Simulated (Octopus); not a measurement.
# HfCl2F2 (SMILES [F][Hf]([F])([Cl])[Cl]): a chain of runs

Wanted: energy and gradient (PW92 LDA), then energy and forces (PW92 LDA), then energy and forces (PW92 LDA), then energy and forces (PW92 LDA), then energy and forces (PW92 LDA) of HfCl2F2. 

The results are computed with Octopus 16.4.

## 1. Starting point

HfCl2F2: 5 atoms, total charge 0, spin state singlet. SMILES: `[F][Hf]([F])([Cl])[Cl]`. The coordinates come from a PBE0-D4/def2-TZVP relaxation.

Bond lengths: F1–Hf2 1.886 Å, Hf2–F3 1.886 Å, Hf2–Cl4 2.331 Å, Hf2–Cl5 2.331 Å. Angles: F1–Hf2–F3 108.3°, F1–Hf2–Cl4 109.4°, F1–Hf2–Cl5 109.4°, F3–Hf2–Cl4 109.4°, F3–Hf2–Cl5 109.4°, Cl4–Hf2–Cl5 110.8°.

## 2. Energy and forces at PW92 LDA (scalar, in the pseudopotentials, pseudodojo_lda potentials, box margin 3.5 angstrom, extra states 0, grid spacing 0.17 angstrom, mix field default) (run 4)

The input, geometry.xyz:

```xyz
5

F      0.173540    -0.572400     1.844120
Hf     0.052140    -0.063100     0.032420
F      1.238040    -1.136700    -0.966180
Cl    -2.126160    -0.403700    -0.724380
Cl     0.662440     2.175900    -0.185980
```

Started as:

```
OMP_NUM_THREADS=1 octopus > gs.log
```

The log of the run:

```text
Version                : 16.4
[... 72 lines left out ...]
** Warning:
[... 88 lines left out ...]
Converged eigenvectors: 0
[... 6 lines left out ...]
  [output of 3 eigenvalues skipped: maximum error = 3.7E-02]
[... 10 lines left out ...]
#  State  Eigenvalue [eV]  Occupation    Error
[... 5 lines left out ...]
  [output of 3 eigenvalues skipped: maximum error = 2.9E-02]
[... 52 lines left out ...]
Converged eigenvectors: 0
#  State  Eigenvalue [eV]  Occupation    Error
[... 5 lines left out ...]
  [output of 3 eigenvalues skipped: maximum error = 2.2E-07]
[... 10 lines left out ...]
#  State  Eigenvalue [eV]  Occupation    Error
[... 5 lines left out ...]
  [output of 3 eigenvalues skipped: maximum error = 1.8E-07]
[... 6 lines left out ...]
Info: SCF converged in   18 iterations
[... 1 line left out ...]
**   Some of the states are not fully converged!
[... 1 line left out ...]
Octopus emitted 3 warnings.
```

Run time: 39 s. Hardware: 1 thread of Arm Neoverse V1, shared host; peak memory 0.13 GiB.

## 3. Energy and forces at PW92 LDA (scalar, in the pseudopotentials, pseudodojo_lda potentials, box margin 4 angstrom, extra states 0, grid spacing 0.17 angstrom, mix field default) (run 5)

geometry.xyz is that of step 2.

Started as:

```
OMP_NUM_THREADS=1 octopus > gs.log
```

The log of the run:

```text
Version                : 16.4
[... 72 lines left out ...]
** Warning:
[... 88 lines left out ...]
Converged eigenvectors: 0
[... 6 lines left out ...]
  [output of 3 eigenvalues skipped: maximum error = 3.7E-02]
[... 10 lines left out ...]
#  State  Eigenvalue [eV]  Occupation    Error
[... 5 lines left out ...]
  [output of 3 eigenvalues skipped: maximum error = 2.9E-02]
[... 52 lines left out ...]
Converged eigenvectors: 0
#  State  Eigenvalue [eV]  Occupation    Error
[... 5 lines left out ...]
  [output of 3 eigenvalues skipped: maximum error = 1.6E-06]
[... 10 lines left out ...]
#  State  Eigenvalue [eV]  Occupation    Error
[... 5 lines left out ...]
  [output of 3 eigenvalues skipped: maximum error = 1.3E-06]
[... 6 lines left out ...]
Info: SCF converged in   18 iterations
[... 1 line left out ...]
**   Some of the states are not fully converged!
[... 1 line left out ...]
Octopus emitted 3 warnings.
```

Wall time 48 s (1 thread of Arm Neoverse V1, shared host); peak memory 0.17 GiB.

Runs 6 to 7 aren't shown in full; the table further down has their settings and results.

## 4. Energy and forces at PW92 LDA (scalar, in the pseudopotentials, pseudodojo_lda potentials, box margin 7 angstrom, extra states 0, grid spacing 0.17 angstrom, mix field default) (run 8)

geometry.xyz is that of step 3.

Started as:

```
OMP_NUM_THREADS=1 octopus > gs.log
```

The log of the run:

```text
Version                : 16.4
[... 156 lines left out ...]
Converged eigenvectors: 0
[... 6 lines left out ...]
  [output of 3 eigenvalues skipped: maximum error = 3.7E-02]
[... 10 lines left out ...]
#  State  Eigenvalue [eV]  Occupation    Error
[... 5 lines left out ...]
  [output of 3 eigenvalues skipped: maximum error = 2.8E-02]
[... 52 lines left out ...]
Converged eigenvectors: 0
#  State  Eigenvalue [eV]  Occupation    Error
[... 5 lines left out ...]
  [output of 3 eigenvalues skipped: maximum error = 5.9E-06]
[... 10 lines left out ...]
#  State  Eigenvalue [eV]  Occupation    Error
[... 5 lines left out ...]
  [output of 3 eigenvalues skipped: maximum error = 1.4E-06]
[... 6 lines left out ...]
Info: SCF converged in   18 iterations
[... 1 line left out ...]
**   Some of the states are not fully converged!
[... 1 line left out ...]
Octopus emitted 2 warnings.
```

Wall time 3.2 min (1 thread of Arm Neoverse V1, shared host); peak memory 0.48 GiB.

## 5. The series

```
run                                                                                                                                                                  level  box margin  sweep point  grid spacing  energy (Eh)  dipole moment (D)  HOMO energy (eV)  wall time
  4          PW92 LDA (scalar, in the pseudopotentials, pseudodojo_lda potentials, box margin 3.5 angstrom, extra states 0, grid spacing 0.17 angstrom, mix field default)         3.5            4          0.17  -138.701964               0.26             -8.53       39 s
  5            PW92 LDA (scalar, in the pseudopotentials, pseudodojo_lda potentials, box margin 4 angstrom, extra states 0, grid spacing 0.17 angstrom, mix field default)           4            5          0.17  -138.704170               0.21             -8.58       48 s
  6  PW92 LDA (scalar, in the pseudopotentials, pseudodojo_lda potentials, box margin 4.99998 angstrom, extra states 0, grid spacing 0.170025 angstrom, mix field default)     4.99998            6      0.170025  -138.704722               0.20             -8.59       91 s
  7            PW92 LDA (scalar, in the pseudopotentials, pseudodojo_lda potentials, box margin 6 angstrom, extra states 0, grid spacing 0.17 angstrom, mix field default)           6            7          0.17  -138.704685               0.20             -8.59    2.1 min
  8            PW92 LDA (scalar, in the pseudopotentials, pseudodojo_lda potentials, box margin 7 angstrom, extra states 0, grid spacing 0.17 angstrom, mix field default)           7            8          0.17  -138.704685               0.20             -8.59    3.2 min
```

Convergence of the total energy of singlet HfCl2F2 with the box margin, against the last point:

```
box margin  from the last (mEh)  wall time
     3.5 Å               +2.722       39 s
       4 Å               +0.515       48 s
 4.99998 Å               -0.036       91 s
       6 Å               +0.001    2.1 min
       7 Å               +0.000    3.2 min
```

Convergence of the dipole moment of singlet HfCl2F2 with the box margin, against the last point:

```
box margin  from the last (D)  wall time
     3.5 Å            +0.0634       39 s
       4 Å            +0.0181       48 s
 4.99998 Å            +0.0014       91 s
       6 Å            +0.0002    2.1 min
       7 Å            +0.0000    3.2 min
```

## 6. What came out

```
                      quantity          value
 run 8, PW92 LDA: total energy  -138.70469 Eh
run 8, PW92 LDA: dipole moment         0.20 D
  run 8, PW92 LDA: HOMO energy       -8.59 eV
```

For the total energy of singlet HfCl2F2 to stay within 2 mEh of the last point, 4 Å is the least that serves (48 s against 3.2 min). For the total energy of singlet HfCl2F2 to stay within 0.5 mEh of the last point, 4.99998 Å is the least that serves (91 s against 3.2 min). For the dipole moment of singlet HfCl2F2 to stay within 0.01 D of the last point, 4.99998 Å is the least that serves (91 s against 3.2 min). Over the runs the total energy spans 0.075 eV. All runs together took 8.2 min, the longest 3.2 min.
